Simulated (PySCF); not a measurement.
# C₃H₁₀OSi₂: NMR shifts, electronic excitations and K edges in gas and solvents

Aim: compute the NMR shifts, electronic excitations and K edges of C₃H₁₀OSi₂ (`C=CO[SiH2]C[SiH3]`), and see what a dielectric continuum does where one was used.

Programs: PySCF 2.14.0, with density-fitted response routines of our own. Each step states its level of theory. These are calculated values for one molecule, in the gas phase or a continuum, unless marked as measured. Atoms are numbered from 0 throughout.

## (1) Starting geometry

16 atoms, charge 0, multiplicity 1; geometry from: GFN2-xTB.

Bonds of the start (Å): C0–C1 1.32, C1–O2 1.34, O2–Si3 1.63, Si3–C4 1.89, C4–Si5 1.90, C0–H6 1.07, C0–H7 1.08, C1–H8 1.08, Si3–H9 1.47, Si3–H10 1.47, C4–H11 1.09, C4–H12 1.09, Si5–H13 1.47, Si5–H14 1.46, Si5–H15 1.47.

## (2) Relaxing the molecule at PBE0-D3(BJ)/def2-SVP

The job: settings as JSON, then the geometry in Å.

```
{"job": {"xc": "PBE0", "basis": "def2-SVP", "d3": "d3bj", "grid": 1, "kind": "geom"}, "charge": 0, "multiplicity": 1}
C      3.059950    -0.237974     0.450668
C      2.094135     0.559286     0.868651
O      0.870278     0.678504     0.332700
Si     0.170270    -0.034126    -0.957184
C     -1.576883     0.682077    -0.909119
Si    -2.592756     0.244362     0.634294
H      4.008184    -0.263827     0.952635
H      2.926125    -0.882007    -0.399601
H      2.221759     1.213355     1.724639
H      0.174801    -1.494469    -0.820710
H      0.889553     0.326459    -2.186116
H     -2.103898     0.329134    -1.794277
H     -1.524866     1.766736    -1.000925
H     -3.913058     0.878578     0.531017
H     -1.938893     0.719006     1.854227
H     -2.772299    -1.208666     0.707690
```

Output:

```text
step   0  E = -773.76171631  max force = 0.027473
step   1  E = -773.76646910  max force = 0.004520
step   2  E = -773.76669469  max force = 0.002619
step   3  E = -773.76646550  max force = 0.005601
step   4  E = -773.76673112  max force = 0.002030
step   5  E = -773.76678838  max force = 0.000822
step   6  E = -773.76681903  max force = 0.000552
step   7  E = -773.76687322  max force = 0.001209
step   8  E = -773.76693673  max force = 0.001316
step   9  E = -773.76702685  max force = 0.001841
step  10  E = -773.76714682  max force = 0.001577
step  11  E = -773.76721568  max force = 0.001008
step  12  E = -773.76724615  max force = 0.000701
step  13  E = -773.76725973  max force = 0.000561
step  14  E = -773.76726431  max force = 0.000412
optimisation converged
```

It took 2.1 min on 1 thread, shared host.

The steps of the relaxation: (the energy doesn't fall at every step)

```
step  energy from step 0 (eV)  largest force component (eV/Å)
   0                   0.0000                          1.4127
   1                  -0.1293                          0.2324
   2                  -0.1355                          0.1347
   3                  -0.1292                          0.2880
   4                  -0.1365                          0.1044
   5                  -0.1380                          0.0423
   6                  -0.1389                          0.0284
   7                  -0.1403                          0.0622
   8                  -0.1421                          0.0677
   9                  -0.1445                          0.0947
  10                  -0.1478                          0.0811
  11                  -0.1496                          0.0518
  12                  -0.1505                          0.0360
  13                  -0.1508                          0.0288
  14                  -0.1510                          0.0212
```

Distances of close pairs at the start and the end, largest changes first:

```
   bond  before (Å)  after (Å)  change (Å)
 O2–Si3       1.631      1.688      +0.056
Si5–H15       1.466      1.495      +0.029
Si5–H14       1.463      1.491      +0.028
Si5–H13       1.468      1.496      +0.028
 Si3–H9       1.467      1.494      +0.028
 Si3–C4       1.889      1.862      -0.027
Si3–H10       1.469      1.494      +0.025
  C0–H7       1.075      1.094      +0.019
```

The next job starts from the end point, and lists it.

| at the end point | value |
| --- | --- |
| point group (found at 0.08 Å tolerance) | C1 |
| rotational constants (GHz, main isotopes) | 4.871, 1.122, 0.962 |
| dipole moment (D) | 1.02 |

## (3) Nuclear shieldings: PBE0/pcSseg-1 in acetonitrile

The job: settings as JSON, then the geometry in Å.

```
{"job": {"kind": "nmr", "xc": "PBE0", "basis": "pcSseg-1", "solvent": "acetonitrile", "pop": true}, "charge": 0, "multiplicity": 1}
C      3.074877    -0.440786     0.293303
C      2.070122     0.235033     0.856668
O      0.847516     0.445318     0.333481
Si     0.232774    -0.128297    -1.129926
C     -1.531975     0.463165    -1.161941
Si    -2.418365     0.278995     0.495338
H      4.021696    -0.538874     0.825382
H      2.992162    -0.908510    -0.691909
H      2.173594     0.697412     1.844731
H      0.305343    -1.620850    -1.143750
H      1.050464     0.408871    -2.259192
H     -2.079094    -0.109868    -1.930389
H     -1.564584     1.523427    -1.463831
H     -3.893957     0.437476     0.304537
H     -1.951014     1.314090     1.461731
H     -2.164846    -1.077794     1.070400
```

Method: GIAO PBE0/pcSseg-1 NMR shielding, non-relativistic, IEF-PCM acetonitrile.

Output:

```text
coarse grid: 13792 points
cycle   1  E = -773.9129602233  dE =  3.570e-01  |g| = 6.531e-01  |ddm| = 3.472e+00
cycle   2  E = -773.8394351005  dE =  7.353e-02  |g| = 9.063e-01  |ddm| = 1.146e+00
cycle   3  E = -773.9939003817  dE = -1.545e-01  |g| = 1.150e-01  |ddm| = 7.522e-01
cycle   4  E = -773.9961890225  dE = -2.289e-03  |g| = 4.119e-02  |ddm| = 1.026e-01
cycle   5  E = -773.9965798200  dE = -3.908e-04  |g| = 1.159e-02  |ddm| = 3.607e-02
cycle   6  E = -773.9966102401  dE = -3.042e-05  |g| = 2.872e-03  |ddm| = 9.974e-03
cycle   7  E = -773.9966121566  dE = -1.916e-06  |g| = 5.396e-04  |ddm| = 2.486e-03
final grid: 122408 points
cycle   8  E = -774.0414126530  dE = -1.422e-05  |g| = 9.207e-03  |ddm| = 1.669e-02
cycle   9  E = -774.0413932999  dE =  1.935e-05  |g| = 1.369e-02  |ddm| = 1.432e-02
cycle  10  E = -774.0414291662  dE = -3.587e-05  |g| = 1.417e-03  |ddm| = 9.183e-03
cycle  11  E = -774.0414296012  dE = -4.350e-07  |g| = 2.095e-04  |ddm| = 1.229e-03
cycle  12  E = -774.0414296096  dE = -8.357e-09  |g| = 8.597e-05  |ddm| = 2.033e-04
cycle  13  E = -774.0414296114  dE = -1.835e-09  |g| = 1.872e-05  |ddm| = 7.458e-05
cycle  14  E = -774.0414296115  dE = -7.276e-11  |g| = 5.825e-06  |ddm| = 1.643e-05
converged SCF energy = -774.0414296115

GIAO shielding tensors (ppm)
atom      isotropic    diamagn.    paramagn.     s11        s22        s33       span
  0 C       90.062     259.363    -169.302     -7.566    116.870    160.881    168.446
  1 C       25.607     246.553    -220.946    -86.438     58.188    105.072    191.511
  2 O      214.089     402.286    -188.198    123.394    220.154    298.719    175.325
  3 Si     363.945     882.329    -518.384    313.054    365.513    413.268    100.214
  4 C      197.203     260.195     -62.992    185.306    197.572    208.730     23.424
  5 Si     420.375     879.639    -459.265    397.851    401.464    461.808     63.957
  6 H       26.779      27.568      -0.788     25.168     25.463     29.707      4.539
  7 H       26.701      32.087      -5.385     24.114     24.689     31.300      7.185
  8 H       24.537      28.978      -4.441     20.866     25.553     27.193      6.327
  9 H       26.345      31.704      -5.359     23.025     25.356     30.654      7.628
 10 H       26.092      30.498      -4.406     22.416     24.939     30.920      8.504
 11 H       31.244      30.066       1.178     25.942     27.887     39.903     13.962
 12 H       30.642      30.999      -0.357     26.005     27.642     38.279     12.273
 13 H       27.243      28.142      -0.898     23.734     25.020     32.976      9.242
 14 H       27.344      29.650      -2.306     23.788     26.124     32.119      8.332
 15 H       27.393      29.672      -2.278     24.131     26.132     31.917      7.786
```

Wall time 25 s (1 thread, shared host).

Shifts follow as δ = σ(reference) − σ, with reference shieldings (ppm) from runs at the same level and on the same kind of geometry: ¹H TMS 31.24, ¹³C TMS 185.5, ²⁹Si TMS 351.8, ¹⁷O H2O 343.0. The references are single molecules in the same continuum, so shifts against H2O, NH3, PH3, H3PO4 or CFCl3 are not on the usual liquid scales and can be off by tens of ppm. Atoms listed in one row are averaged.

```csv
atoms,environment,σ (ppm),δ (ppm)
C1,alkene carbon bearing oxygen,25.6,159.9
C0,β carbon of an enol-ether or enamine type C=C,90.1,95.4
C4,sp3 CH2 bonded to 2 Si,197.2,-11.7
H8,hydrogen on an alkene carbon bearing oxygen,24.54,6.70
"H9, H10","hydrogen on a silicon bonded to C, O",26.22,5.02
H7,hydrogen on a β carbon of an enol-ether or enamine type C=C,26.70,4.54
H6,hydrogen on a β carbon of an enol-ether or enamine type C=C,26.78,4.46
"H13, H14, H15",hydrogen on a silicon bonded to C,27.33,3.91
"H11, H12",hydrogen on an sp3 CH2 bonded to 2 Si,30.94,0.30
O2,"oxygen bonded to C, Si",214.1,128.9
Si3,"silicon bonded to C, O, 2 H",363.9,-12.2
Si5,"silicon bonded to C, 3 H",420.4,-68.6
```

The run also stored atomic charges by several schemes (e):

```csv
atoms,Mulliken,IAO,Hirshfeld,ESP fit
C0,-0.35,-0.43,-0.16,-0.61
C1,0.13,0.07,0.03,0.05
O2,-0.62,-0.59,-0.20,-0.33
Si3,0.83,0.98,0.40,0.68
C4,-0.87,-0.85,-0.24,-0.57
Si5,0.50,0.60,0.31,0.48
```

Mayer bond orders: C0–C1 1.91, C1–O2 1.01, O2–Si3 0.82, Si3–C4 0.95, C4–Si5 0.91.

## (4) Shielding tensors: PBE0/pcSseg-1 in cyclohexane

The job, as its differences from that of step 3:

```diff
@@ -1,2 +1,2 @@
-{"job": {"kind": "nmr", "xc": "PBE0", "basis": "pcSseg-1", "solvent": "acetonitrile", "pop": true}, "charge": 0, "multiplicity": 1}
+{"job": {"kind": "nmr", "xc": "PBE0", "basis": "pcSseg-1", "solvent": "cyclohexane", "pop": false}, "charge": 0, "multiplicity": 1}
 C      3.074877    -0.440786     0.293303
```

Level: GIAO PBE0/pcSseg-1 NMR shielding, non-relativistic, IEF-PCM cyclohexane.

Output:

```text
coarse grid: 13792 points
cycle   1  E = -773.9087277034  dE =  3.609e-01  |g| = 6.570e-01  |ddm| = 3.472e+00
cycle   2  E = -773.8280165153  dE =  8.071e-02  |g| = 9.282e-01  |ddm| = 1.191e+00
cycle   3  E = -773.9905415395  dE = -1.625e-01  |g| = 1.253e-01  |ddm| = 7.989e-01
cycle   4  E = -773.9933141232  dE = -2.773e-03  |g| = 4.520e-02  |ddm| = 1.157e-01
cycle   5  E = -773.9937879996  dE = -4.739e-04  |g| = 1.348e-02  |ddm| = 4.106e-02
cycle   6  E = -773.9938299371  dE = -4.194e-05  |g| = 3.087e-03  |ddm| = 1.155e-02
cycle   7  E = -773.9938321900  dE = -2.253e-06  |g| = 6.307e-04  |ddm| = 2.860e-03
final grid: 122408 points
cycle   8  E = -774.0386505534  dE = -1.402e-05  |g| = 9.266e-03  |ddm| = 1.671e-02
cycle   9  E = -774.0386304894  dE =  2.006e-05  |g| = 1.384e-02  |ddm| = 1.447e-02
cycle  10  E = -774.0386671926  dE = -3.670e-05  |g| = 1.549e-03  |ddm| = 9.434e-03
cycle  11  E = -774.0386677283  dE = -5.357e-07  |g| = 2.364e-04  |ddm| = 1.415e-03
cycle  12  E = -774.0386677392  dE = -1.093e-08  |g| = 9.670e-05  |ddm| = 2.338e-04
cycle  13  E = -774.0386677415  dE = -2.338e-09  |g| = 1.928e-05  |ddm| = 8.250e-05
cycle  14  E = -774.0386677416  dE = -7.549e-11  |g| = 6.619e-06  |ddm| = 1.764e-05
converged SCF energy = -774.0386677416

GIAO shielding tensors (ppm)
atom      isotropic    diamagn.    paramagn.     s11        s22        s33       span
  0 C       89.975     259.122    -169.147     -7.141    117.160    159.907    167.048
  1 C       26.039     246.217    -220.178    -85.573     58.964    104.727    190.301
  2 O      214.308     402.005    -187.698    123.737    222.108    297.078    173.341
  3 Si     365.286     882.342    -517.056    314.553    365.905    415.399    100.846
  4 C      196.809     259.998     -63.188    184.954    197.071    208.404     23.449
  5 Si     420.937     879.630    -458.693    398.814    402.648    461.349     62.535
  6 H       26.911      27.647      -0.736     25.304     25.589     29.840      4.536
  7 H       26.818      32.259      -5.441     24.216     24.831     31.406      7.190
  8 H       24.637      29.102      -4.465     20.990     25.601     27.320      6.330
  9 H       26.328      31.687      -5.359     23.015     25.337     30.632      7.617
 10 H       26.086      30.497      -4.411     22.414     24.943     30.902      8.488
 11 H       31.495      30.352       1.143     26.293     28.208     39.985     13.692
 12 H       30.801      31.206      -0.405     26.240     27.833     38.329     12.089
 13 H       27.232      28.099      -0.867     23.707     25.030     32.958      9.251
 14 H       27.242      29.480      -2.238     23.655     26.025     32.045      8.390
 15 H       27.343      29.563      -2.220     24.052     26.091     31.885      7.834
```

Wall time 18 s (1 thread, shared host).

This run: δ C1 158.8, C0 94.8, C4 -12.0, O2 124.0, H8 6.62, H9 5.05 ppm (means over like atoms).

## (5) Excited states and response: B3LYP/def2-SVPD

The job, as its differences from that of step 4:

```diff
@@ -1,2 +1,2 @@
-{"job": {"kind": "nmr", "xc": "PBE0", "basis": "pcSseg-1", "solvent": "cyclohexane", "pop": false}, "charge": 0, "multiplicity": 1}
+{"job": {"kind": "uv", "xc": "B3LYP", "basis": "def2-SVPD", "dynamic": true, "nstates": 6, "ntriplets": 0}, "charge": 0, "multiplicity": 1}
 C      3.074877    -0.440786     0.293303
```

Method: TDDFT B3LYP/def2-SVPD, vertical, gas phase, core orbitals frozen in the response.

Output:

```text
coarse grid: 13792 points
cycle   1  E = -774.0715232511  dE =  3.224e-01  |g| = 7.095e-01  |ddm| = 5.173e+00
cycle   2  E = -773.9170310725  dE =  1.545e-01  |g| = 1.125e+00  |ddm| = 1.937e+00
cycle   3  E = -774.1701058767  dE = -2.531e-01  |g| = 1.712e-01  |ddm| = 1.228e+00
cycle   4  E = -774.1757748717  dE = -5.669e-03  |g| = 6.532e-02  |ddm| = 2.399e-01
cycle   5  E = -774.1768140216  dE = -1.039e-03  |g| = 1.905e-02  |ddm| = 8.426e-02
cycle   6  E = -774.1769032147  dE = -8.919e-05  |g| = 4.403e-03  |ddm| = 2.635e-02
cycle   7  E = -774.1769082725  dE = -5.058e-06  |g| = 9.922e-04  |ddm| = 6.915e-03
final grid: 122408 points
cycle   8  E = -774.2911799305  dE = -2.302e-05  |g| = 4.377e-03  |ddm| = 8.846e-02
cycle   9  E = -774.2911760444  dE =  3.886e-06  |g| = 5.915e-03  |ddm| = 1.236e-02
cycle  10  E = -774.2911850455  dE = -9.001e-06  |g| = 5.892e-04  |ddm| = 6.488e-03
cycle  11  E = -774.2911851233  dE = -7.782e-08  |g| = 1.868e-04  |ddm| = 8.351e-04
cycle  12  E = -774.2911851290  dE = -5.682e-09  |g| = 8.907e-05  |ddm| = 2.719e-04
cycle  13  E = -774.2911851309  dE = -1.971e-09  |g| = 1.670e-05  |ddm| = 1.193e-04
cycle  14  E = -774.2911851310  dE = -7.708e-11  |g| = 5.136e-06  |ddm| = 2.844e-05
converged SCF energy = -774.2911851310

Static polarisability (au): isotropic 96.107, principal 78.833 90.635 118.854

Singlet excitations
state   eV       nm        f      main configurations
  1   5.9682    207.7   0.00532   H->L+1 0.95
  2   6.0886    203.6   0.00148   H->L 0.96
  3   6.5440    189.5   0.02577   H->L+3 0.93
  4   6.7964    182.4   0.27116   H->L+2 0.85
  5   6.8906    179.9   0.00297   H->L+6 0.51, H->L+5 0.38
  6   6.9941    177.3   0.02810   H->L+4 0.90
```

Wall time 32 s (1 thread, shared host).

Frontier orbitals and where they lie:

```csv
orbital,eV,atoms
HOMO−3,-9.08,"Si5 27 %, O2 18 %, H13 17 %"
HOMO−2,-9.01,"Si3 19 %, H9 17 %, C4 15 %"
HOMO−1,-8.56,"C4 27 %, Si3 18 %, Si5 14 %"
HOMO,-6.72,"C0 38 %, C1 26 %, O2 23 %"
LUMO,0.06,"Si5 22 %, Si3 18 %, C4 13 %"
LUMO+1,0.16,"Si3 25 %, Si5 12 %, H10 10 %"
LUMO+2,0.26,"C1 34 %, C0 31 %, O2 10 %"
```

With each of the 6 states as a Gaussian band of 0.4 eV half-width at 1/e, the curve within the window shown has maxima at 182 nm (ε 13,000) L/(mol cm). Beyond the last state computed it falls off for lack of states. The curve at chosen wavelengths:

(nm, ε (L/mol/cm)): (170, 3057), (172, 4765), (175, 7849), (177, 9875), (180, 12089), (182, 12671), (184, 12450), (187, 10849), (189, 9253), (192, 6669), (194, 5093), (196, 3762), (199, 2285), (201, 1617), (204, 974), (206, 713), (208, 537), (211, 370), (213, 296), (216, 213), (218, 170), (220, 133), (223, 90), (225, 67), (228, 42), (230, 30)

Ground-state properties from the same run:

```csv
property,computed
dipole moment (D),1.00
polarisability (Å³),14.24
HOMO–LUMO gap (eV),6.78
−ε(HOMO) (eV),6.72
C6 with itself (au),3346
```

## (6) Ultraviolet spectrum: B3LYP/def2-SVPD in acetonitrile

The job, as its differences from that of step 5:

```diff
@@ -1,2 +1,2 @@
-{"job": {"kind": "uv", "xc": "B3LYP", "basis": "def2-SVPD", "dynamic": true, "nstates": 6, "ntriplets": 0}, "charge": 0, "multiplicity": 1}
+{"job": {"kind": "uv", "xc": "B3LYP", "basis": "def2-SVPD", "solvent": "acetonitrile", "nstates": 6, "ntriplets": 0}, "charge": 0, "multiplicity": 1}
 C      3.074877    -0.440786     0.293303
```

Level: TDDFT B3LYP/def2-SVPD, vertical, IEF-PCM acetonitrile (non-equilibrium linear response), core orbitals frozen in the response.

Output:

```text
coarse grid: 13792 points
cycle   1  E = -774.0781331565  dE =  3.163e-01  |g| = 7.033e-01  |ddm| = 5.175e+00
cycle   2  E = -773.9419008146  dE =  1.362e-01  |g| = 1.082e+00  |ddm| = 1.944e+00
cycle   3  E = -774.1759270880  dE = -2.340e-01  |g| = 1.491e-01  |ddm| = 1.176e+00
cycle   4  E = -774.1800822699  dE = -4.155e-03  |g| = 5.567e-02  |ddm| = 2.028e-01
cycle   5  E = -774.1808319710  dE = -7.497e-04  |g| = 1.447e-02  |ddm| = 6.900e-02
cycle   6  E = -774.1808825999  dE = -5.063e-05  |g| = 3.724e-03  |ddm| = 2.164e-02
cycle   7  E = -774.1808859896  dE = -3.390e-06  |g| = 7.786e-04  |ddm| = 5.301e-03
final grid: 122408 points
cycle   8  E = -774.2951302261  dE = -2.370e-05  |g| = 4.168e-03  |ddm| = 8.927e-02
cycle   9  E = -774.2951269373  dE =  3.289e-06  |g| = 5.611e-03  |ddm| = 1.216e-02
cycle  10  E = -774.2951347718  dE = -7.835e-06  |g| = 6.822e-04  |ddm| = 6.139e-03
cycle  11  E = -774.2951348717  dE = -9.992e-08  |g| = 1.635e-04  |ddm| = 8.781e-04
cycle  12  E = -774.2951348763  dE = -4.524e-09  |g| = 7.490e-05  |ddm| = 2.531e-04
cycle  13  E = -774.2951348777  dE = -1.419e-09  |g| = 1.365e-05  |ddm| = 1.104e-04
cycle  14  E = -774.2951348777  dE = -5.184e-11  |g| = 3.915e-06  |ddm| = 2.640e-05
converged SCF energy = -774.2951348777

Static polarisability (au): isotropic 129.213, principal 111.924 123.074 152.639

Singlet excitations
state   eV       nm        f      main configurations
  1   6.0678    204.3   0.01176   H->L 0.68, H->L+2 0.17, H->L+1 0.10
  2   6.3320    195.8   0.00148   H->L+2 0.77, H->L 0.20
  3   6.7131    184.7   0.11403   H->L+3 0.71, H->L+1 0.20
  4   6.7220    184.4   0.28346   H->L+1 0.62, H->L+3 0.20
  5   7.0430    176.0   0.00621   H->L+6 0.54, H->L+4 0.31
  6   7.0792    175.1   0.00742   H->L+4 0.59, H->L+6 0.34
```

Wall time 30 s (1 thread, shared host).

Key values: HOMO -6.76 eV, LUMO 0.20 eV; lowest singlet 6.07 eV.

## (7) TDDFT and polarisability: B3LYP/def2-SVPD in cyclohexane

The job, as its differences from that of step 6:

```diff
@@ -1,2 +1,2 @@
-{"job": {"kind": "uv", "xc": "B3LYP", "basis": "def2-SVPD", "solvent": "acetonitrile", "nstates": 6, "ntriplets": 0}, "charge": 0, "multiplicity": 1}
+{"job": {"kind": "uv", "xc": "B3LYP", "basis": "def2-SVPD", "solvent": "cyclohexane", "nstates": 6, "ntriplets": 0}, "charge": 0, "multiplicity": 1}
 C      3.074877    -0.440786     0.293303
```

Level: TDDFT B3LYP/def2-SVPD, vertical, IEF-PCM cyclohexane (non-equilibrium linear response), core orbitals frozen in the response.

Output:

```text
coarse grid: 13792 points
cycle   1  E = -774.0741682579  dE =  3.200e-01  |g| = 7.069e-01  |ddm| = 5.174e+00
cycle   2  E = -773.9274544385  dE =  1.467e-01  |g| = 1.106e+00  |ddm| = 1.934e+00
cycle   3  E = -774.1724825469  dE = -2.450e-01  |g| = 1.612e-01  |ddm| = 1.205e+00
cycle   4  E = -774.1774317737  dE = -4.949e-03  |g| = 6.074e-02  |ddm| = 2.221e-01
cycle   5  E = -774.1783277478  dE = -8.960e-04  |g| = 1.696e-02  |ddm| = 7.654e-02
cycle   6  E = -774.1783980472  dE = -7.030e-05  |g| = 4.085e-03  |ddm| = 2.402e-02
cycle   7  E = -774.1784022675  dE = -4.220e-06  |g| = 9.021e-04  |ddm| = 6.129e-03
final grid: 122408 points
cycle   8  E = -774.2926641400  dE = -2.331e-05  |g| = 4.280e-03  |ddm| = 8.871e-02
cycle   9  E = -774.2926605516  dE =  3.588e-06  |g| = 5.767e-03  |ddm| = 1.219e-02
cycle  10  E = -774.2926689824  dE = -8.431e-06  |g| = 6.351e-04  |ddm| = 6.318e-03
cycle  11  E = -774.2926690712  dE = -8.879e-08  |g| = 1.783e-04  |ddm| = 8.571e-04
cycle  12  E = -774.2926690765  dE = -5.330e-09  |g| = 8.194e-05  |ddm| = 2.614e-04
cycle  13  E = -774.2926690782  dE = -1.681e-09  |g| = 1.510e-05  |ddm| = 1.132e-04
cycle  14  E = -774.2926690783  dE = -6.435e-11  |g| = 4.588e-06  |ddm| = 2.690e-05
converged SCF energy = -774.2926690783

Static polarisability (au): isotropic 107.564, principal 88.988 101.813 131.892

Singlet excitations
state   eV       nm        f      main configurations
  1   6.0025    206.6   0.00913   H->L+1 0.74, H->L 0.21
  2   6.1758    200.8   0.00175   H->L 0.75, H->L+1 0.21
  3   6.5937    188.0   0.03520   H->L+3 0.92
  4   6.6791    185.6   0.36835   H->L+2 0.91
  5   6.9450    178.5   0.00254   H->L+6 0.61, H->L+5 0.24
  6   7.0157    176.7   0.01238   H->L+4 0.88
```

Wall time 29 s (1 thread, shared host).

In short: HOMO -6.71 eV, LUMO 0.15 eV; lowest singlet 6.00 eV.

[end of part 1 of 2]
